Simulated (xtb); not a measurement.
**GFN0-xTB (alp 0.3, hydrogen mass 2 u, kpush 0.016, md dump 20 fs) run of CH3B2ClO (SMILES CB1OB1Cl)**

Wanted: a short trajectory of CH3B2ClO. 

The results are computed with xtb 6.7.1.

1 further run of the same task is left out (set aside as unsound or not needed).

### Step 1. Starting point

CH3B2ClO has 8 atoms, charge 0, and is taken as a singlet. SMILES: `CB1OB1Cl`. The shape was relaxed beforehand at GFN2-xTB. The run starts from this shape.

Bond lengths: C1–B2 1.565 Å, B2–O3 1.384 Å, B2–B4 1.538 Å, O3–B4 1.393 Å, B4–Cl5 1.697 Å, C1–H6 1.088 Å, C1–H7 1.089 Å, C1–H8 1.087 Å. Some angles: C1–B2–O3 130.7°, C1–B2–B4 172.6°, O3–B2–B4 56.6°, B2–O3–B4 67.3°, B2–B4–O3 56.1°, B2–B4–Cl5 176.2°, O3–B4–Cl5 127.7°, B2–C1–H6 112.3°, B2–C1–H7 109.0°, B2–C1–H8 112.9°.

### Step 2. Molecular dynamics at GFN0-xTB (alp 0.3, hydrogen mass 2 u, kpush 0.016, md dump 20 fs)

File xcontrol:

```
$md
   temp=298.15
   time=0.5
   step=2
   dump=20
   hmass=2
   shake=2
   nvt=false
$metadyn
   kpush=0.016
   alp=0.3
$wall
   potential=logfermi
   sphere: 6.7, all
$end
```

File struc.tmol:

```
$coord
     -1.492959227499     -1.436550902679      1.422132292348  c
      0.204732928342      0.238483436928     -0.326393496245  b
      2.807377130744      0.399280232872     -0.528216246355  o
      1.557077634908      2.055266133143     -2.147881610511  b
      2.857435975785      4.124459547824     -4.224879594087  cl
     -0.577216844767     -3.202499966142      1.940786524513  h
     -1.863988054808     -0.417723959849      3.171791916617  h
     -3.318623636500     -1.868806856426      0.587421365840  h
$end
```

Run with:

```sh
xtb struc.tmol --gfn 0 -I xcontrol --metadyn 50 -P 1 > xtb.out
```

The log of the run:

```text
* xtb version 6.7.1
[...]
          :  # basis functions                  32          :
[...]
          :  # electrons                        26          :
[...]
 Zeroth order Hamiltonian       ...        0 min,  0.000 sec ( 18.002%)
[...]
         ::                     SUMMARY                     ::
         :::::::::::::::::::::::::::::::::::::::::::::::::::::
         :: total energy             -13.958482911721 Eh    ::
         :: gradient norm              0.047378289967 Eh/a0 ::
         :: HOMO-LUMO gap              2.792900432153 eV    ::
         ::.................................................::
         :: H0 energy                -14.040251251611 Eh    ::
         :: repulsion energy           0.137326879964 Eh    ::
         :: electrostat energy        -0.020403211982 Eh    ::
         :: -> Gsolv                   0.000000000000 Eh    ::
         ::    -> Gsasa                0.000000000000 Eh    ::
         ::    -> Gshift               0.000000000000 Eh    ::
         :: dispersion energy         -0.001737743860 Eh    ::
         :: short-range corr.         -0.033757494182 Eh    ::
         :: add. restraining           0.000339909950 Eh    ::
         :: total charge               0.000000000000 e     ::
         :::::::::::::::::::::::::::::::::::::::::::::::::::::
[...]
        13        2.0000           -0.3539917              -9.6326 (HOMO)
        14                         -0.2513545              -6.8397 (LUMO)
[...]
     #   Z          covCN         q      C6AA      α(0)
     1   6 c        3.675    -0.323    30.733     8.033
     2   5 b        2.664     0.077    34.696     9.648
     3   8 o        1.574    -0.195    17.193     5.606
     4   5 b        2.587     0.120    34.002     9.627
     5  17 cl       0.825    -0.141   101.513    15.401
     6   1 h        0.925     0.161     1.319     1.796
     7   1 h        0.925     0.153     1.374     1.833
     8   1 h        0.925     0.149     1.401     1.851
[...]
     #   Z sym  total        # sym  WBO       # sym  WBO       # sym  WBO
 ---------------------------------------------------------------------------
     1   6 c    3.916 --     8 h    0.976     6 h    0.973     2 b    0.967
                             7 h    0.965
     2   5 b    3.102 --     3 o    1.077     4 b    0.986     1 c    0.967
     3   8 o    2.171 --     2 b    1.077     4 b    1.013
     4   5 b    3.012 --     3 o    1.013     2 b    0.986     5 cl   0.983
     5  17 cl   1.085 --     4 b    0.983
     6   1 h    0.986 --     1 c    0.973
     7   1 h    0.987 --     1 c    0.965
     8   1 h    0.992 --     1 c    0.976
 ---------------------------------------------------------------------------
[...]
          | TOTAL ENERGY              -13.958482911721 Eh   |
          | GRADIENT NORM               0.047378289967 Eh/α |
          | HOMO-LUMO GAP               2.792900432153 eV   |
           -------------------------------------------------
[...]
```

Standard error:

```text
normal termination of xtb
```

It took 0.23 s on 1 thread of AMD EPYC 9R45 (Zen 5), shared host.

Steps, from the record of the run:

```
step  potential energy change (eV)
   0                        0.0000
   1                        0.1140
   2                        0.2816
   3                        0.3128
   4                        0.3278
   5                        0.3589
   6                        0.3679
   7                        0.4905
   8                        0.4343
   9                        0.4124
  10                        0.4969
  11                        0.5612
  12                        0.5117
  13                        0.5097
  14                        0.4213
  15                        0.4273
  16                        0.4079
  17                        0.3082
  18                        0.4183
  19                        0.5514
  20                        0.5345
  21                        0.4539
  22                        0.6495
  23                        0.6520
  24                        0.5712
```

### Step 3. Summary of results

Level: GFN0-xTB (alp 0.3, hydrogen mass 2 u, kpush 0.016, md dump 20 fs).

| quantity | value |
| --- | --- |
| potential energy of the last frame | -13.93725 Eh |
